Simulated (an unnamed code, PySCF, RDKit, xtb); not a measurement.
# WNH2S2Cl: ranking a sample of isomers, part 2 of 2

Which of a sample of isomers of WNH2S2Cl is the most stable in the gas at 298.15 K, and what are its properties? The sample is small against all isomers, and the most stable one of this formula need not be in it. One structure proposed beforehand is put among the starts (marked given), to see whether the search confirms or beats it.

xtb, the unnamed code and PySCF; isolated molecules. Earlier steps stand in the parts before.

## (12) Free energies and the winner

Energies in kcal/mol from c060c; G adds the thermal terms to the CCSD(T)/def2-SVP energy. The columns left of the relaxed level are at the tight-binding geometries.

| label | SMILES | spin | r2SCAN-D4/def2-SVP | PBE0-D4/def2-SVP | HF/def2-SVP | MP2/def2-SVP | CCSD(T)/def2-SVP | G | share at equilibrium | T1 |
| --- | --- | --- | --- | --- | --- | --- | --- | --- | --- | --- |
| c060c | [NH2][W](=[S])(=[S])[Cl] | singlet | 0.0 | 0.0 | 0.0 | 0.0 | 0.0 | 0.0 | 100.0 % | 0.021 |
| c954 | [NH2][W](=[S])(=[S])[Cl] | triplet | 49.6 | 47.5 | 20.4 | 82.9 | 53.7 | 49.8 | < 0.1 % | 0.038 |
| c654t | [ClH].[N][WH]([S])[S] ‡ | triplet | 133.3 | 129.5 | 103.0 | 164.2 | 122.9 | 114.3 | < 0.1 % | 0.049 |

‡ marks the bonded skeleton alone, with all bonds drawn single: no Lewis structure was assigned that passes a check against the bond lengths.

Lowest found: c060c, `[NH2][W](=[S])(=[S])[Cl]`, a singlet of point group Cs. Bond lengths: Cl1–W5 2.281 Å, N2–W5 1.913 Å, S3–W5 2.126 Å, S4–W5 2.126 Å, N2–H6 1.018 Å, N2–H7 1.018 Å. Angles: Cl1–W5–N2 110.8°, Cl1–W5–S3 110.1°, Cl1–W5–S4 110.1°, N2–W5–S3 107.5°, N2–W5–S4 107.5°, S3–W5–S4 110.6°, W5–N2–H6 123.9°, W5–N2–H7 123.9°, H6–N2–H7 111.6°.

```xyz
7

Cl    0.5890   -0.5529    1.3632
N     0.7427    1.5821   -1.3539
S     3.5895    1.0515    0.1453
S     1.0697    3.0239    1.5525
W     1.4915    1.2987    0.3839
H     1.1696    1.2509   -2.2162
H    -0.0441    2.2004   -1.5385
```

## (13) Density, orbitals and dipole (PBE0/def2-TZVPD)

Input file input.yaml:

```yaml
basis:
  gaussian: {orbitals: def2-TZVPD}
crystal:
  periodic: [false, false, false]
  atoms:
    - {symbol: Cl, position_ang: [0.589035, -0.552891, 1.363239]}
    - {symbol: "N", position_ang: [0.742749, 1.582105, -1.353941]}
    - {symbol: S, position_ang: [3.589493, 1.051534, 0.145256]}
    - {symbol: S, position_ang: [1.069740, 3.023886, 1.552537]}
    - {symbol: W, position_ang: [1.491476, 1.298747, 0.383886]}
    - {symbol: H, position_ang: [1.169634, 1.250880, -2.216195]}
    - {symbol: H, position_ang: [-0.044060, 2.200410, -1.538478]}
hamiltonian: {xc: {name: PBE0}}
output: {forces: true, orbitals: {seedname: orbitals}}
```

The run is started by

```console
$ dft run input.yaml --threads 2 --pin off --max-ram 5220MiB --events-out events.jsonl --progress --plain --runs-dir runs
```

Output, shortened:

```text
Warning: RAYON_NUM_THREADS=2 ignored (pool sized by the plan → 2); use --threads N
Functional definition: PBE0
  name "PBE0"
[...]
1635 factors; their error is unknown
[...]
mean field -37535.52588457 eV, -1379.4051337649 hartree, gradient 4.9e-5 eV, S^2 0.000000; 0 other end points of the search recorded, 0 dependent functions left out
[...]
reference -37535.52594441 eV, -1379.4051359636 hartree; 36, 36 occupied and 200, 200 virtual orbitals, 1635 factors
Total energy: -37535.52594441 eV, -1379.4051359636 hartree
Atom 0 at     0.589035    -0.552891     1.363239 Å, force     0.096772     0.206841    -0.116640 eV/Å
Atom 1 at     0.742749     1.582105    -1.353941 Å, force    -0.145503     0.042668    -0.320438 eV/Å
Atom 2 at     3.589493     1.051534     0.145256 Å, force    -0.204445    -0.008320     0.021409 eV/Å
Atom 3 at     1.069740     3.023886     1.552537 Å, force     0.013524    -0.178831    -0.100222 eV/Å
Atom 4 at     1.491476     1.298747     0.383886 Å, force     0.106408     0.014258     0.169826 eV/Å
Atom 5 at     1.169634     1.250880    -2.216195 Å, force    -0.113161     0.102203     0.273384 eV/Å
Atom 6 at    -0.044060     2.200410    -1.538478 Å, force     0.246404    -0.178820     0.072682 eV/Å
Dipole moment:    -0.324400     0.059970    -0.664943 e Å
```

Run time: 14 s. Hardware: 2 threads of Arm Neoverse V2, shared host; peak memory 0.84 GiB.

## (14) Frequencies after a tight-binding relaxation (GFN2-xTB)

Input file start.xyz:

```xyz
7
c060c
Cl     0.589035    -0.552891     1.363239
N      0.742749     1.582105    -1.353941
S      3.589493     1.051534     0.145256
S      1.069740     3.023886     1.552537
W      1.491476     1.298747     0.383886
H      1.169634     1.250880    -2.216195
H     -0.044060     2.200410    -1.538478
```

The run is started by

```console
$ xtb start.xyz --gfn 2 --ohess tight
```

Output, shortened:

```text
* xtb version 6.7.1
[...]
          :  # basis functions                  46          :
[...]
          :  # electrons                        32          :
[...]
          :  Hamiltonian                  GFN2-xTB          :
[...]
          :  net charge                          0          :
          :  unpaired electrons                  0          :
[...]
   *** convergence criteria satisfied after 27 iterations ***
[...]
   *** GEOMETRY OPTIMIZATION CONVERGED AFTER 10 ITERATIONS ***
[...]
   *** convergence criteria satisfied after 3 iterations ***
[...]
         ::                     SUMMARY                     ::
         :::::::::::::::::::::::::::::::::::::::::::::::::::::
         :: total energy             -17.563287113027 Eh    ::
         :: gradient norm              0.000119059360 Eh/a0 ::
         :: HOMO-LUMO gap              1.785933404123 eV    ::
         ::.................................................::
         :: SCC energy               -17.646906578893 Eh    ::
         :: -> isotropic ES            0.011246557987 Eh    ::
         :: -> anisotropic ES         -0.000547579957 Eh    ::
         :: -> anisotropic XC          0.002472469343 Eh    ::
         :: -> dispersion             -0.008025001638 Eh    ::
         :: repulsion energy           0.083619465866 Eh    ::
         :: add. restraining           0.000000000000 Eh    ::
         :: total charge               0.000000000000 e     ::
         :::::::::::::::::::::::::::::::::::::::::::::::::::::
[...]
        16        2.0000           -0.3911356             -10.6433 (HOMO)
        17                         -0.3255038              -8.8574 (LUMO)
[...]
     #   Z          covCN         q      C6AA      α(0)
     1  17          0.866    -0.101   102.243    15.469
     2   7          2.599    -0.345    28.886     7.982
     3  16          0.949    -0.242   149.433    20.676
     4  16          0.949    -0.242   149.433    20.676
     5  74          3.641     0.509   463.935    47.506
     6   1          0.860     0.210     1.054     1.608
     7   1          0.860     0.210     1.054     1.608
[...]
          | TOTAL ENERGY              -17.563287113030 Eh   |
          | TOTAL ENTHALPY            -17.527189872307 Eh   |
          | TOTAL FREE ENERGY         -17.570929891905 Eh   |
          | GRADIENT NORM               0.000119082892 Eh/α |
[...]
```

## (15) Electronic excitations (TD-PBE0/def2-SVPD)

An in-house driver calls PySCF's response routines at TD-PBE0/def2-SVPD; it has no typed input.

Output:

```text
coarse grid: 37952 points
cycle   1  E = -1378.8189504165  dE = -1.238e+01  |g| = 5.794e-01  |ddm| = 8.746e+00
cycle   2  E = -1378.7807661202  dE =  3.818e-02  |g| = 7.348e-01  |ddm| = 1.841e+00
cycle   3  E = -1378.8496686199  dE = -6.890e-02  |g| = 4.619e-01  |ddm| = 1.028e+00
cycle   4  E = -1378.9045509209  dE = -5.488e-02  |g| = 9.332e-02  |ddm| = 5.900e-01
cycle   5  E = -1378.9064973432  dE = -1.946e-03  |g| = 3.909e-02  |ddm| = 1.267e-01
cycle   6  E = -1378.9068614254  dE = -3.641e-04  |g| = 8.718e-03  |ddm| = 4.770e-02
cycle   7  E = -1378.9068791852  dE = -1.776e-05  |g| = 1.936e-03  |ddm| = 1.557e-02
cycle   8  E = -1378.9068802222  dE = -1.037e-06  |g| = 6.811e-04  |ddm| = 3.776e-03
final grid: 72568 points
cycle   9  E = -1378.9067940376  dE =  2.200e-07  |g| = 1.197e-03  |ddm| = 3.791e-03
cycle  10  E = -1378.9067920735  dE =  1.964e-06  |g| = 3.040e-03  |ddm| = 5.141e-03
cycle  11  E = -1378.9067942338  dE = -2.160e-06  |g| = 8.372e-04  |ddm| = 3.824e-03
cycle  12  E = -1378.9067944355  dE = -2.017e-07  |g| = 4.036e-05  |ddm| = 1.070e-03
cycle  13  E = -1378.9067944359  dE = -3.768e-10  |g| = 1.202e-05  |ddm| = 6.788e-05
converged SCF energy = -1378.9067944359

Static polarisability (au): isotropic 107.424, principal 93.626 104.350 124.296

Singlet excitations
state   eV       nm        f      main configurations
  1   2.8475    435.4   0.00157   H->L 0.99
  2   3.4166    362.9   0.00350   H->L+1 0.71, H-1->L 0.28
  3   3.9690    312.4   0.02458   H-1->L 0.44, H->L+2 0.26, H->L+1 0.15
  4   3.9749    311.9   0.01325   H-1->L+1 0.95
  5   4.2143    294.2   0.00980   H-3->L 0.51, H-2->L+1 0.23, H-1->L 0.08
  6   4.2441    292.1   0.00057   H->L+3 0.53, H-2->L 0.43
  7   4.3526    284.9   0.00864   H->L+2 0.57, H-3->L 0.27
  8   4.4004    281.8   0.00447   H-2->L+1 0.71, H-3->L 0.10

Triplet excitations (Tamm-Dancoff, eV): 2.5552 2.8638 3.0856
```

The roots found:

| excited state | energy (eV) | strength |
| --- | --- | --- |
| 1 | 2.848 | 0.0016 |
| 2 | 3.417 | 0.0035 |
| 3 | 3.969 | 0.0246 |
| 4 | 3.975 | 0.0132 |
| 5 | 4.214 | 0.0098 |
| 6 | 4.244 | 0.0006 |
| 7 | 4.353 | 0.0086 |
| 8 | 4.400 | 0.0045 |

## (16) The cation at the same geometry (PBE0/def2-TZVPD)

Changes to input.yaml since step 13:

```diff
@@ -1,3 +1 @@
-basis:
-  gaussian: {orbitals: def2-TZVPD}
 crystal:
@@ -12,3 +10,6 @@
     - {symbol: H, position_ang: [-0.044060, 2.200410, -1.538478]}
-hamiltonian: {xc: {name: PBE0}}
-output: {forces: true, orbitals: {seedname: orbitals}}
+basis:
+  gaussian: {orbitals: def2-TZVPD}
+total_charge: 1
+magnetization: {spin_polarized: true, initial_magnetization: 1}
+hamiltonian: {xc: pbe0}
```

The run is started by

```console
$ dft run input.yaml --threads 2 --pin off --max-ram 5220MiB --events-out events.jsonl --progress --plain --runs-dir runs
```

Output:

```text
Warning: RAYON_NUM_THREADS=2 ignored (pool sized by the plan → 2); use --threads N
[... 2 set-up lines as earlier in the session ...]
  parameter a = 0.25
  parameter kappa = 0.804
  parameter beta = 0.06672455060314922
  exchange = (1 - a)*pbe_x(kappa = kappa, mu = beta*pi^2/3) + a*exact_x
  correlation = pbe_c(beta = beta)
1635 factors; their error is unknown
mean field evaluation 1: about -37514.6934 eV, gradient 5.4e1 eV
mean field evaluation 2: about -37460.5884 eV, gradient 1.0e2 eV
mean field evaluation 4: about -37524.3429 eV, gradient 2.1e1 eV
mean field evaluation 8: about -37526.2827 eV, gradient 4.0e-1 eV
mean field evaluation 16: about -37526.3850 eV, gradient 5.4e-3 eV
mean field evaluation 32: about -37526.2594 eV, gradient 8.7e-1 eV
mean field -37526.38502177 eV, -1379.0692132527 hartree, gradient 2.9e-5 eV, S^2 0.797071; 4 other end points of the search recorded, 0 dependent functions left out
reference -37526.38507095 eV, -1379.0692150601 hartree; 36, 35 occupied and 200, 201 virtual orbitals, 1635 factors
Total energy: -37526.38507095 eV, -1379.0692150601 hartree
```

Run time: 35 s. Hardware: 2 threads of Arm Neoverse V2, shared host; peak memory 1.1 GiB.

Difference from the parent: 9.14 eV.

## (17) The anion at the same geometry (PBE0/def2-TZVPD)

Changes to input.yaml since step 16:

```diff
@@ -12,4 +12,5 @@
   gaussian: {orbitals: def2-TZVPD}
-total_charge: 1
+scf: {lower_state_search: "off"}
+total_charge: -1
 magnetization: {spin_polarized: true, initial_magnetization: 1}
-hamiltonian: {xc: pbe0}
+hamiltonian: {xc: {name: PBE0}}
```

The run is started by

```console
$ dft run input.yaml --threads 2 --pin off --max-ram 5220MiB --events-out events.jsonl --progress --plain --runs-dir runs
```

Output, shortened:

```text
Warning: RAYON_NUM_THREADS=2 ignored (pool sized by the plan → 2); use --threads N
[... 2 set-up lines as earlier in the session ...]
[...]
1635 factors; their error is unknown
[...]
mean field -37536.89365795 eV, -1379.4553985093 hartree, gradient 5.2e-6 eV, S^2 0.756408; 0 other end points of the search recorded, 0 dependent functions left out
reference -37536.89371005 eV, -1379.4554004238 hartree; 37, 36 occupied and 199, 200 virtual orbitals, 1635 factors
Total energy: -37536.89371005 eV, -1379.4554004238 hartree
Checks for a lower state left out: stability, starts, cluster_reference, orbital_swaps, neighbouring_geometries, increment
```

Wall time 16 s (2 threads of Arm Neoverse V2, shared host); peak memory 0.91 GiB.

Parent less the species with the added electron: 1.37 eV.

## (18) The triplet at the same geometry (PBE0/def2-TZVPD)

Input file input.yaml:

```yaml
basis:
  gaussian:
    orbitals: def2-TZVPD
crystal:
  periodic: [false, false, false]
  atoms:
    - {symbol: Cl, position_ang: [0.589035, -0.552891, 1.363239]}
    - {symbol: N, position_ang: [0.742749, 1.582105, -1.353941]}
    - {symbol: S, position_ang: [3.589493, 1.051534, 0.145256]}
    - {symbol: S, position_ang: [1.069740, 3.023886, 1.552537]}
    - {symbol: W, position_ang: [1.491476, 1.298747, 0.383886]}
    - {symbol: H, position_ang: [1.169634, 1.250880, -2.216195]}
    - {symbol: H, position_ang: [-0.044060, 2.200410, -1.538478]}
magnetization:
  spin_polarized: true
  initial_magnetization: 2
hamiltonian:
  xc: {name: PBE0}
```

The run is started by

```console
$ dft run input.yaml --threads 2 --pin off --max-ram 5220MiB --events-out events.jsonl --progress --plain --runs-dir runs
```

Output, shortened:

```text
Warning: RAYON_NUM_THREADS=2 ignored (pool sized by the plan → 2); use --threads N
[... 7 set-up lines as earlier in the session ...]
1635 factors; their error is unknown
mean field evaluation 1: about -37526.2183 eV, gradient 4.2e1 eV
mean field evaluation 2: about -37495.8248 eV, gradient 8.1e1 eV
mean field evaluation 4: about -37532.5899 eV, gradient 8.9e0 eV
mean field evaluation 8: about -37532.9542 eV, gradient 2.1e-1 eV
mean field evaluation 16: about -37533.0552 eV, gradient 2.7e-3 eV
mean field evaluation 32: about -37533.0552 eV, gradient 2.1e-5 eV
mean field -37533.05517352 eV, -1379.3143368082 hartree, gradient 1.0e-5 eV, S^2 2.034416; 6 other end points of the search recorded, 0 dependent functions left out
reference -37533.05523639 eV, -1379.3143391189 hartree; 37, 35 occupied and 199, 201 virtual orbitals, 1635 factors
Total energy: -37533.05523639 eV, -1379.3143391189 hartree
```

It took 70 s on 2 threads of Arm Neoverse V2, shared host; peak memory 1.5 GiB.

It lies 2.47 eV above the singlet.

## (19) Results

This closing draws on all 2 parts.

| quantity | value |
| --- | --- |
| lowest structure found | [NH2][W](=[S])(=[S])[Cl], singlet, Cs |
| next finalist | [NH2][W](=[S])(=[S])[Cl], triplet, 49.8 kcal/mol higher in G |
| share at equilibrium, among the finalists | 100.0 % |
| funnel | 9 starts, 3 minima at GFN2-xTB, 4 screening runs, 3 relaxed, 3 ranked |
| harmonic wavenumbers, lowest and highest (PBE0-D4/def2-SVP) | 136 and 3675 cm⁻¹ |
| rotational constants, same geometry | 0.05562, 0.05004, 0.03935 cm⁻¹ |
| dipole moment (PBE0/def2-TZVPD) | 3.57 D |
| HOMO energy (PBE0/def2-TZVPD) | -7.38 eV |
| LUMO energy (PBE0/def2-TZVPD) | -2.97 eV |
| HOMO–LUMO gap (PBE0/def2-TZVPD) | 4.42 eV |
| lowest excitation (TD-PBE0/def2-SVPD) | 2.85 eV (f = 0.002) |
| lowest triplet excitation, same level, Tamm-Dancoff | 2.56 eV |
| vertical ionisation energy | 9.14 eV |
| vertical electron affinity | 1.37 eV |
| vertical triplet less singlet | +2.47 eV |

The lowest structure found is `[NH2][W](=[S])(=[S])[Cl]`. Among the finalists first place is clear (49.8 kcal/mol); structures outside the list aren't covered. r2SCAN-D4/def2-SVP, PBE0-D4/def2-SVP, HF/def2-SVP and MP2/def2-SVP already put its bonding pattern lowest among the structures in one piece. A large T1 diagnostic among the finalists warns that one reference determinant may not suffice. It concerns: the winner; the finalist [ClH].[N][WH]([S])[S] ‡ (triplet). Spin-orbit coupling, which matters for elements this heavy, is left out. The structure proposed beforehand is the winner. The search is not exhaustive (a finite list of starts, one conformer a finalist), so a lower isomer can't be ruled out. Only 1 drawn pattern was tried, so whole families of isomers are missing, and the result ranks this sample alone. The lowest isomer need not be the one that is made and kept in a bottle, which depends on barriers.

‡ marks the bonded skeleton alone, with all bonds drawn single: no Lewis structure was assigned that passes a check against the bond lengths.
